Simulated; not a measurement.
# BFH4OSi: molecular dynamics

Aim: follow the molecule's vibrations and see whether its bonds hold. The start is relaxed first. Runs: 400 steps of 0.5 fs at constant energy, with velocities drawn for 2000 K; 400 steps of 0.25 fs at constant energy, with velocities drawn for 300 K. SMILES of the start: FBO[SiH3].

Program: an electronic-structure code. Level of theory: UKS B3LYP-D4/STO-3G. These are calculated values, not measurements.

## (1) The structure to begin with

Bond lengths: F1–B2 1.480 Å, B2–O3 1.483 Å, O3–Si4 1.804 Å, B2–H5 1.168 Å, Si4–H6 1.491 Å, Si4–H7 1.439 Å, Si4–H8 1.457 Å. Angles: F1–B2–O3 121.1°, F1–B2–H5 118.4°, O3–B2–H5 120.4°, B2–O3–Si4 102.9°, O3–Si4–H6 104.6°, O3–Si4–H7 110.8°, O3–Si4–H8 109.1°, H6–Si4–H7 110.8°, H6–Si4–H8 109.1°, H7–Si4–H8 112.2°.

Structure file:

```xyz
8

F    -0.7425   -2.1224    0.9059
B    -0.6297   -0.6620    1.1162
O    -1.0768    0.2986    0.0791
Si    0.4313    0.6048   -0.8632
H    -0.2272   -0.2788    2.1433
H     0.0226    1.5716   -1.9216
H     1.4545    1.1685   -0.0226
H     0.8599   -0.6375   -1.4929
```

## (2) Preparing the start

input.yaml

```yaml
crystal:
  periodic: [false, false, false]
  atoms:
    - { symbol: F, position_ang: [-0.7425, -2.1224, 0.9059] }
    - { symbol: B, position_ang: [-0.6297, -0.662, 1.1162] }
    - { symbol: O, position_ang: [-1.0768, 0.2986, 0.0791] }
    - { symbol: Si, position_ang: [0.4313, 0.6048, -0.8632] }
    - { symbol: H, position_ang: [-0.2272, -0.2788, 2.1433] }
    - { symbol: H, position_ang: [0.0226, 1.5716, -1.9216] }
    - { symbol: H, position_ang: [1.4545, 1.1685, -0.0226] }
    - { symbol: H, position_ang: [0.8599, -0.6375, -1.4929] }
magnetization:
  spin_polarized: true
basis:
  gaussian: { orbitals: STO-3G }
hamiltonian:
  xc: b3lyp
  dispersion: d4
relax:
  f_tol: 0.02
  max_steps: 40
```

On the command line:

```bash
$ dft run input.yaml --threads 1 --pin off --max-ram 2048MiB --backend cpu --events-out ev --progress --plain --runs-dir out
```

What it wrote, shortened:

```text
Warning: RAYON_NUM_THREADS=1 ignored (pool sized by the plan → 1); use --threads N
[...]
Functional definition: B3LYP
[...]
393 factors; integrals over basis functions are off by at most 1.6e-5 eV
[...]
mean field -13217.37370278 eV, -485.7295245193 hartree, gradient 1.3e-5 eV, S^2 0.000000; 0 other end points of the search recorded, 0 dependent functions left out
[...]
reference -13217.37385907 eV, -485.7295302632 hartree; 20, 20 occupied and 8, 8 virtual orbitals, 393 factors
relax step   1: F+E_penalty+E_count = -13217.57569819 eV  Δ(F+E_penalty+E_count) = +0.000e0 eV  max|allowed force component| = 5.560e0 eV/Å  Δτ_max = 0.0000 Å  (24 SCF iters, accepted)
[...]
relax step   3: F+E_penalty+E_count = -13218.27316899 eV  Δ(F+E_penalty+E_count) = +7.074e-2 eV  max|allowed force component| = 2.418e0 eV/Å  Δτ_max = 0.1661 Å  (29 SCF iters, rejected (line search))
[...]
relax step   5: F+E_penalty+E_count = -13218.59625710 eV  Δ(F+E_penalty+E_count) = -5.211e-2 eV  max|allowed force component| = 4.066e-1 eV/Å  Δτ_max = 0.1000 Å  (25 SCF iters, accepted)
[...]
relax step   7: F+E_penalty+E_count = -13218.74908545 eV  Δ(F+E_penalty+E_count) = -8.216e-2 eV  max|allowed force component| = 9.056e-1 eV/Å  Δτ_max = 0.1953 Å  (29 SCF iters, accepted)
[...]
relax step   9: F+E_penalty+E_count = -13218.94915017 eV  Δ(F+E_penalty+E_count) = -1.379e-1 eV  max|allowed force component| = 5.631e-1 eV/Å  Δτ_max = 0.1999 Å  (29 SCF iters, accepted)
[...]
relax step  10: F+E_penalty+E_count = -13219.00689455 eV  Δ(F+E_penalty+E_count) = -5.774e-2 eV  max|allowed force component| = 2.840e-1 eV/Å  Δτ_max = 0.2000 Å  (28 SCF iters, accepted)
[...]
relax step  11: F+E_penalty+E_count = -13219.01370911 eV  Δ(F+E_penalty+E_count) = -6.815e-3 eV  max|allowed force component| = 6.660e-2 eV/Å  Δτ_max = 0.0705 Å  (25 SCF iters, accepted)
[...]
394 factors; integrals over basis functions are off by at most 2.5e-5 eV
[...]
```

## (3) The log goes on: start relaxed

The log, continued, shortened:

```text
mean field -13218.81634017 eV, -485.7825404656 hartree, gradient 2.4e-5 eV, S^2 0.000000; 0 other end points of the search recorded, 0 dependent functions left out
[...]
reference -13218.81649495 eV, -485.7825461538 hartree; 20, 20 occupied and 8, 8 virtual orbitals, 394 factors
relax step  12: F+E_penalty+E_count = -13219.01493731 eV  Δ(F+E_penalty+E_count) = -1.228e-3 eV  max|allowed force component| = 3.584e-2 eV/Å  Δτ_max = 0.0373 Å  (25 SCF iters, accepted)
[...]
relax step  18: F+E_penalty+E_count = -13219.01557289 eV  Δ(F+E_penalty+E_count) = -4.366e-5 eV  max|allowed force component| = 2.577e-2 eV/Å  Δτ_max = 0.0139 Å  (26 SCF iters, accepted)
[...]
relax step  19: F+E_penalty+E_count = -13219.01559653 eV  Δ(F+E_penalty+E_count) = -2.364e-5 eV  max|allowed force component| = 1.858e-2 eV/Å  Δτ_max = 0.0091 Å  (21 SCF iters, accepted)
[...]
reference -13218.81709441 eV, -485.7825681835 hartree; 20, 20 occupied and 8, 8 virtual orbitals, 394 factors
Total energy: -13219.01575046 eV, -485.7898686588 hartree
Atom 0 at    -1.578187    -1.667850     1.500186 Å, force     0.003287     0.003532    -0.004639 eV/Å
Atom 1 at    -0.673798    -0.785152     1.095110 Å, force    -0.002690    -0.001732     0.002862 eV/Å
Atom 2 at    -0.601239    -0.531721    -0.234565 Å, force     0.009969     0.005374     0.018579 eV/Å
Atom 3 at     0.508554     0.573148    -0.918338 Å, force    -0.002534    -0.002875    -0.004006 eV/Å
Atom 4 at     0.025669    -0.258398     1.894034 Å, force    -0.005440    -0.003055    -0.013703 eV/Å
Atom 5 at    -0.258621     1.563880    -1.640105 Å, force     0.000925    -0.000673     0.000398 eV/Å
Atom 6 at     1.327334     1.214029     0.088819 Å, force    -0.002200    -0.002425    -0.000692 eV/Å
Atom 7 at     1.342386    -0.165137    -1.840940 Å, force    -0.001317     0.001854     0.001201 eV/Å
Dipole moment:     0.193689     0.203109    -0.190724 e Å
```

Run time: 32 s. Hardware: 1 thread of Intel Xeon 6975P-C (Granite Rapids), shared host; peak memory 0.18 GiB.

Step by step:

| step | energy from step 1 (eV) | largest force component (eV/Å) |
| --- | --- | --- |
| 1 | 0.0000 | 5.5600 |
| 2 | -0.7682 | 2.2157 |
| 3x | -0.6975 | 2.4180 |
| 4 | -0.9684 | 0.7557 |
| 5 | -1.0206 | 0.4066 |
| 6 | -1.0912 | 0.3667 |
| 7 | -1.1734 | 0.9056 |
| 8 | -1.2355 | 1.4632 |
| 9 | -1.3735 | 0.5631 |
| 10 | -1.4312 | 0.2840 |
| 11 | -1.4380 | 0.0666 |
| 12 | -1.4392 | 0.0358 |
| 13 | -1.4395 | 0.0202 |
| 14 | -1.4397 | 0.0354 |
| 15x | -1.4386 | 0.1561 |
| 16 | -1.4398 | 0.0253 |
| 17 | -1.4398 | 0.0283 |
| 18 | -1.4399 | 0.0258 |
| 19 | -1.4399 | 0.0186 |

Step 1 is the start. 2 steps were tried and not accepted (marked x).

After: Bond lengths: F1–B2 1.327 Å, B2–O3 1.356 Å, O3–Si4 1.709 Å, B2–H5 1.185 Å, Si4–H6 1.446 Å, Si4–H7 1.448 Å, Si4–H8 1.446 Å. Angles: F1–B2–O3 117.4°, F1–B2–H5 119.5°, O3–B2–H5 123.1°, B2–O3–Si4 123.2°, O3–Si4–H6 107.3°, O3–Si4–H7 112.0°, O3–Si4–H8 107.4°, H6–Si4–H7 110.1°, H6–Si4–H8 109.7°, H7–Si4–H8 110.1°.

## (4) Run 1

400 steps of 0.5 fs at constant energy, with velocities drawn for 2000 K, from the relaxed start. H is given a mass of 2.014 u.

input.yaml

```yaml
crystal:
  periodic: [false, false, false]
  atoms:
    - { symbol: F, position_ang: [-1.578187, -1.66785, 1.500186] }
    - { symbol: B, position_ang: [-0.673798, -0.785152, 1.09511] }
    - { symbol: O, position_ang: [-0.601239, -0.531721, -0.234565] }
    - { symbol: Si, position_ang: [0.508554, 0.573148, -0.918338] }
    - { symbol: H, position_ang: [0.025669, -0.258398, 1.894034] }
    - { symbol: H, position_ang: [-0.258621, 1.56388, -1.640105] }
    - { symbol: H, position_ang: [1.327334, 1.214029, 0.088819] }
    - { symbol: H, position_ang: [1.342386, -0.165137, -1.84094] }
magnetization:
  spin_polarized: true
basis:
  gaussian: { orbitals: STO-3G }
hamiltonian:
  xc: b3lyp
  dispersion: d4
md:
  timestep: 0.5
  n_steps: 400
  ensemble: nve
  temperature: 2000.0
  initial_velocities: maxwell_boltzmann
  seed: 872359
  masses: [{ species: H, mass: 2.014 }]
```

On the command line:

```bash
$ dft run input.yaml --threads 1 --pin off --max-ram 2048MiB --backend cpu --events-out ev --progress --plain --runs-dir out
```

What it wrote, shortened:

```text
Warning: RAYON_NUM_THREADS=1 ignored (pool sized by the plan → 1); use --threads N
[...]
Functional definition: B3LYP
[...]
395 factors; integrals over basis functions are off by at most 1.6e-5 eV
[...]
mean field -13218.81695541 eV, -485.7825630752 hartree, gradient 4.0e-5 eV, S^2 0.000000; 0 other end points of the search recorded, 0 dependent functions left out
[...]
reference -13218.81710834 eV, -485.7825686956 hartree; 20, 20 occupied and 8, 8 virtual orbitals, 395 factors
md step     0: t =     0.00 fs  T =  2000.0 K  F+E_penalty+E_count = -13219.01561146 eV  E_kin = 1.551120 eV  conserved = -13217.46449147 eV  (21 SCF iters)
[...]
md step    17: t =     8.50 fs  T =   726.2 K  F+E_penalty+E_count = -13218.02607110 eV  E_kin = 0.563237 eV  conserved = -13217.46283460 eV  (27 SCF iters, 3 dispersion substeps)
[...]
md step    34: t =    17.00 fs  T =   946.4 K  F+E_penalty+E_count = -13218.19729226 eV  E_kin = 0.733984 eV  conserved = -13217.46330800 eV  (23 SCF iters, 3 dispersion substeps)
[...]
md step    51: t =    25.50 fs  T =  1176.3 K  F+E_penalty+E_count = -13218.37499799 eV  E_kin = 0.912296 eV  conserved = -13217.46270197 eV  (26 SCF iters, 3 dispersion substeps)
[...]
md step    68: t =    34.00 fs  T =   858.6 K  F+E_penalty+E_count = -13218.12854086 eV  E_kin = 0.665924 eV  conserved = -13217.46261678 eV  (28 SCF iters, 3 dispersion substeps)
md step    69: t =    34.50 fs  T =   855.0 K  F+E_penalty+E_count = -13218.12594856 eV  E_kin = 0.663130 eV  conserved = -13217.46281824 eV  (27 SCF iters, 3 dispersion substeps)
md step    70: t =    35.00 fs  T =   855.8 K  F+E_penalty+E_count = -13218.12679175 eV  E_kin = 0.663738 eV  conserved = -13217.46305406 eV  (23 SCF iters, 3 dispersion substeps)
```

## (5) The output, continued: dynamics from the start

The log, continued, shortened:

```text
md step    71: t =    35.50 fs  T =   856.4 K  F+E_penalty+E_count = -13218.12747159 eV  E_kin = 0.664204 eV  conserved = -13217.46326719 eV  (27 SCF iters, 3 dispersion substeps)
[...]
md step    93: t =    46.50 fs  T =   923.5 K  F+E_penalty+E_count = -13218.17953144 eV  E_kin = 0.716229 eV  conserved = -13217.46330264 eV  (26 SCF iters, 3 dispersion substeps)
[...]
md step   115: t =    57.50 fs  T =  1380.6 K  F+E_penalty+E_count = -13218.53365679 eV  E_kin = 1.070771 eV  conserved = -13217.46288553 eV  (25 SCF iters, 3 dispersion substeps)
[...]
md step   137: t =    68.50 fs  T =   702.6 K  F+E_penalty+E_count = -13218.00800689 eV  E_kin = 0.544911 eV  conserved = -13217.46309617 eV  (27 SCF iters, 3 dispersion substeps)
[...]
md step   159: t =    79.50 fs  T =  1314.8 K  F+E_penalty+E_count = -13218.48258376 eV  E_kin = 1.019685 eV  conserved = -13217.46289913 eV  (28 SCF iters, 3 dispersion substeps)
md step   160: t =    80.00 fs  T =  1377.1 K  F+E_penalty+E_count = -13218.53099613 eV  E_kin = 1.068040 eV  conserved = -13217.46295652 eV  (27 SCF iters, 3 dispersion substeps)
md step   161: t =    80.50 fs  T =  1440.6 K  F+E_penalty+E_count = -13218.58037989 eV  E_kin = 1.117310 eV  conserved = -13217.46306973 eV  (23 SCF iters, 3 dispersion substeps)
```

## (6) The log goes on: dynamics from the start

Output, continued, shortened:

```text
md step   162: t =    81.00 fs  T =  1503.2 K  F+E_penalty+E_count = -13218.62901396 eV  E_kin = 1.165796 eV  conserved = -13217.46321748 eV  (27 SCF iters, 3 dispersion substeps)
[...]
md step   180: t =    90.00 fs  T =  1131.2 K  F+E_penalty+E_count = -13218.34018825 eV  E_kin = 0.877322 eV  conserved = -13217.46286671 eV  (28 SCF iters, 3 dispersion substeps)
[...]
md step   198: t =    99.00 fs  T =   598.9 K  F+E_penalty+E_count = -13217.92754951 eV  E_kin = 0.464482 eV  conserved = -13217.46306737 eV  (26 SCF iters, 3 dispersion substeps)
[...]
md step   216: t =   108.00 fs  T =  1264.1 K  F+E_penalty+E_count = -13218.44376797 eV  E_kin = 0.980412 eV  conserved = -13217.46335606 eV  (28 SCF iters, 3 dispersion substeps)
[...]
Total energy: -13218.58972608 eV, -485.7742125516 hartree
Atom 0 at    -1.437175    -1.587000     1.585599 Å, force    -0.743184    -0.624001     0.057369 eV/Å
Atom 1 at    -1.274076    -0.693332     0.623372 Å, force     1.026329     0.049115     1.681105 eV/Å
Atom 2 at    -0.013536    -0.810701     0.057644 Å, force    -1.082036     1.450346    -0.797897 eV/Å
Atom 3 at     0.473640     0.579163    -0.857056 Å, force     1.504359     0.543271    -1.365224 eV/Å
Atom 4 at    -2.063182     0.210151     0.623125 Å, force     0.387413    -0.283812    -0.861051 eV/Å
Atom 5 at     0.876979     1.755261    -0.088592 Å, force    -0.463421    -0.477846     0.306425 eV/Å
Atom 6 at     1.711947     0.187811    -1.534863 Å, force    -0.438119    -0.139464     0.298071 eV/Å
Atom 7 at    -0.378991     1.077945    -1.947411 Å, force    -0.191341    -0.517609     0.681202 eV/Å
Dipole moment:    -0.003427     0.150170    -0.144096 e Å
```

It took 8.6 min on 1 thread of Intel Xeon 6975P-C (Granite Rapids), shared host; peak memory 0.13 GiB.

## (7) What the atoms did

The trajectory, every 16 steps (energies from step 0):

| time (fs) | T (K) | potential energy change (meV/atom) | total energy change (meV/atom) |
| --- | --- | --- | --- |
| 0.0 | 2000 | 0.0 | 0.00 |
| 8.0 | 776 | 118.9 | 0.21 |
| 16.0 | 780 | 118.5 | 0.19 |
| 24.0 | 1199 | 77.9 | 0.22 |
| 32.0 | 971 | 100.0 | 0.22 |
| 40.0 | 624 | 133.6 | 0.24 |
| 48.0 | 943 | 102.7 | 0.23 |
| 56.0 | 1410 | 57.4 | 0.18 |
| 64.0 | 1151 | 82.5 | 0.17 |
| 72.0 | 492 | 146.5 | 0.27 |
| 80.0 | 1377 | 60.6 | 0.19 |
| 88.0 | 1411 | 57.2 | 0.16 |
| 96.0 | 495 | 146.2 | 0.27 |
| 104.0 | 976 | 99.4 | 0.18 |
| 112.0 | 1228 | 75.1 | 0.20 |
| 120.0 | 1147 | 82.9 | 0.18 |
| 128.0 | 618 | 134.2 | 0.21 |
| 136.0 | 1118 | 85.8 | 0.22 |
| 144.0 | 1449 | 53.7 | 0.20 |
| 152.0 | 675 | 128.7 | 0.26 |
| 160.0 | 841 | 112.6 | 0.22 |
| 168.0 | 1387 | 59.6 | 0.18 |
| 176.0 | 1369 | 61.2 | 0.08 |
| 184.0 | 705 | 125.7 | 0.18 |
| 192.0 | 1269 | 71.0 | 0.11 |
| 200.0 | 1452 | 53.3 | 0.11 |

time (fs), T (K) and a bar:
```
      0.0       2000 ##############################
      8.5        726 ####
     17.5       1025 ##########
     26.0       1182 ##############
     35.0        856 #######
     43.5        747 #####
     52.0       1302 ################
     61.0       1376 #################
     69.5        607 ##
     78.5       1197 ##############
     87.0       1540 #####################
     95.5        507 
    104.5       1031 ###########
    113.0       1232 ###############
    121.5       1117 ############
    130.5        692 ####
    139.0       1583 ######################
    148.0       1145 #############
    156.5        760 #####
    165.0       1282 ################
    174.0       1488 ####################
    182.5        698 ####
    191.5       1213 ##############
    200.0       1452 ###################
```

Maxima of the velocity power spectrum (cm⁻¹, relative height; resolution about 330 cm⁻¹): 580 (100), 1880 (18).

## (8) Snapshots as a file

Positions (Å) and forces (eV/Å):

```xyz
8
time_fs=25.0 T=1177 dE=0.6403
F    -1.520   -1.635    1.589   -0.895   -0.293   -0.324
B    -0.780   -0.715    1.017    2.161   -0.051   -0.446
O    -0.660   -0.681   -0.406    1.045    1.413    2.216
Si    0.532    0.575   -0.869    0.561    0.698   -0.142
H    -0.014   -0.143    1.821   -1.060   -0.119   -1.369
H    -0.259    1.776   -1.265    0.460   -0.967   -0.051
H     1.467    1.133    0.206   -1.118   -1.081   -1.019
H     1.404    0.066   -2.004   -1.155    0.402    1.135
8
time_fs=50.0 T=1070 dE=0.7229
F    -1.545   -1.622    1.531    0.753   -0.216   -0.188
B    -0.677   -0.736    1.049   -2.349   -0.211   -2.522
O    -0.513   -0.656   -0.342   -1.869   -1.787    2.438
Si    0.468    0.563   -0.863    1.058    1.313   -1.306
H    -0.403    0.170    1.679    0.992    0.791    1.289
H     0.045    1.888   -1.252   -0.808    0.000    0.401
H     1.380    0.678    0.187    1.458    0.519    0.642
H     0.986    0.056   -2.071    0.765   -0.408   -0.754
8
time_fs=75.0 T=768 dE=0.9568
F    -1.582   -1.720    1.481    0.095    1.795   -0.007
B    -0.916   -0.592    1.110    2.075   -1.997   -0.147
O    -0.486   -0.653   -0.202    0.771    0.259    0.365
Si    0.565    0.566   -0.923    0.371   -0.267   -0.103
H    -0.332    0.128    1.911   -1.281   -0.336   -0.481
H    -0.450    1.565   -0.751    0.389    1.127   -0.763
H     1.932    1.055   -0.455   -1.615   -0.811    0.326
H     0.919    0.122   -2.298   -0.804    0.229    0.810
8
time_fs=100.0 T=643 dE=1.0537
F    -1.655   -1.732    1.446    1.458    0.511   -0.468
B    -0.823   -0.700    1.136   -2.433    0.528    0.941
O    -0.211   -0.657   -0.054   -1.255   -0.008   -0.229
Si    0.475    0.619   -0.970   -0.038    0.466   -0.499
H    -0.937    0.244    1.887    0.614   -0.425   -0.374
H     0.227    2.108   -1.224   -0.436   -1.588    1.107
H     1.696    0.439   -0.300    1.759    0.626   -0.288
H     0.348    0.067   -2.293    0.331   -0.110   -0.191
8
time_fs=125.0 T=744 dE=0.9761
F    -1.581   -1.724    1.379   -0.078    0.247    0.073
B    -0.983   -0.556    1.108   -0.166   -1.692    0.129
O    -0.216   -0.594    0.016    0.625   -2.057    0.395
Si    0.531    0.520   -0.949    0.526    0.145   -1.783
H    -1.166    0.290    1.885    0.173    0.933    0.002
H    -0.157    1.548   -0.379   -0.583    3.120    0.240
H     1.950    0.795   -1.193   -0.090   -0.564    1.098
H     0.116    0.258   -2.300   -0.407   -0.132   -0.154
8
time_fs=150.0 T=844 dE=0.8988
F    -1.580   -1.731    1.450   -0.057    1.308    0.045
B    -1.054   -0.589    0.968    0.758    0.342    0.391
O    -0.039   -0.793    0.054   -1.270    2.128   -0.490
Si    0.453    0.620   -0.936    0.830   -0.517    0.307
H    -1.265    0.588    1.359   -0.406   -1.966   -0.296
H     0.437    2.137   -0.636   -0.444   -2.115    0.214
H     1.830    0.156   -0.846    0.160    0.759   -0.861
H    -0.192    0.432   -2.256    0.428    0.061    0.690
8
time_fs=175.0 T=1459 dE=0.4201
F    -1.571   -1.694    1.566    1.257    1.222   -0.851
B    -1.113   -0.619    0.869    0.128   -1.665   -1.131
O    -0.030   -0.704    0.014   -0.507   -1.935    1.979
Si    0.523    0.561   -0.930   -1.024    1.991    0.248
H    -1.806    0.305    0.805   -0.390    0.923    0.434
H     0.372    1.729   -0.062    0.327   -0.020   -0.470
H     1.858    0.542   -1.476    0.128   -0.627    0.234
H    -0.443    0.669   -1.990    0.082    0.111   -0.443
8
time_fs=200.0 T=1452 dE=0.4260
F    -1.437   -1.587    1.586   -0.743   -0.624    0.057
B    -1.274   -0.693    0.623    1.026    0.049    1.681
O    -0.013   -0.811    0.058   -1.082    1.450   -0.798
Si    0.474    0.579   -0.857    1.504    0.543   -1.365
H    -2.063    0.210    0.623    0.387   -0.284   -0.861
H     0.877    1.755   -0.089   -0.463   -0.478    0.306
H     1.712    0.188   -1.535   -0.438   -0.140    0.298
H    -0.379    1.078   -1.947   -0.191   -0.518    0.681
```

Reading of run 1. The temperature starts at 2000 K and averages 1080 K in the second half, where it ranges from 606 to 1623 K. About half is expected from a start at a minimum: kinetic energy passes into potential energy until both shares match. The total energy strays from its start by at most 0.29 meV/atom, 0.3 % of the mean kinetic energy, so a step of 0.5 fs is short enough over this time. The bonding pattern survives the run.

## (9) Run 2

400 steps of 0.25 fs at constant energy, with velocities drawn for 300 K, starting from the last frame of an earlier run, with new velocities.

input.yaml

```yaml
crystal:
  periodic: [false, false, false]
  atoms:
    - { symbol: F, position_ang: [-1.437175, -1.587, 1.585599] }
    - { symbol: B, position_ang: [-1.274076, -0.693332, 0.623372] }
    - { symbol: O, position_ang: [-0.013536, -0.810701, 0.057644] }
    - { symbol: Si, position_ang: [0.47364, 0.579163, -0.857056] }
    - { symbol: H, position_ang: [-2.063182, 0.210151, 0.623125] }
    - { symbol: H, position_ang: [0.876979, 1.755261, -0.088592] }
    - { symbol: H, position_ang: [1.711947, 0.187811, -1.534863] }
    - { symbol: H, position_ang: [-0.378991, 1.077945, -1.947411] }
magnetization:
  spin_polarized: true
basis:
  gaussian: { orbitals: STO-3G }
hamiltonian:
  xc: b3lyp
  dispersion: d4
md:
  timestep: 0.25
  n_steps: 400
  ensemble: nve
  temperature: 300.0
  initial_velocities: maxwell_boltzmann
  seed: 258218
```

On the command line:

```bash
$ dft run input.yaml --threads 1 --pin off --max-ram 2048MiB --backend cpu --events-out ev --progress --plain --runs-dir out
```

What it wrote, shortened:

```text
Warning: RAYON_NUM_THREADS=1 ignored (pool sized by the plan → 1); use --threads N
[...]
Functional definition: B3LYP
[...]
395 factors; integrals over basis functions are off by at most 1.7e-5 eV
[...]
mean field -13218.39131876 eV, -485.7669212170 hartree, gradient 5.4e-5 eV, S^2 0.000000; 0 other end points of the search recorded, 0 dependent functions left out
[...]
reference -13218.39147368 eV, -485.7669269104 hartree; 20, 20 occupied and 8, 8 virtual orbitals, 395 factors
md step     0: t =     0.00 fs  T =   300.0 K  F+E_penalty+E_count = -13218.58957186 eV  E_kin = 0.232668 eV  conserved = -13218.35690386 eV  (22 SCF iters)
[...]
md step    20: t =     5.00 fs  T =   332.2 K  F+E_penalty+E_count = -13218.61460201 eV  E_kin = 0.257676 eV  conserved = -13218.35692610 eV  (23 SCF iters)
[...]
md step    40: t =    10.00 fs  T =   666.9 K  F+E_penalty+E_count = -13218.87424691 eV  E_kin = 0.517223 eV  conserved = -13218.35702423 eV  (22 SCF iters)
[...]
md step    60: t =    15.00 fs  T =   343.6 K  F+E_penalty+E_count = -13218.62322005 eV  E_kin = 0.266444 eV  conserved = -13218.35677589 eV  (22 SCF iters)
[...]
md step    79: t =    19.75 fs  T =   243.3 K  F+E_penalty+E_count = -13218.54553673 eV  E_kin = 0.188726 eV  conserved = -13218.35681029 eV  (20 SCF iters)
md step    80: t =    20.00 fs  T =   244.6 K  F+E_penalty+E_count = -13218.54650979 eV  E_kin = 0.189719 eV  conserved = -13218.35679094 eV  (21 SCF iters)
```

(Part 1 of 2 ends here.)
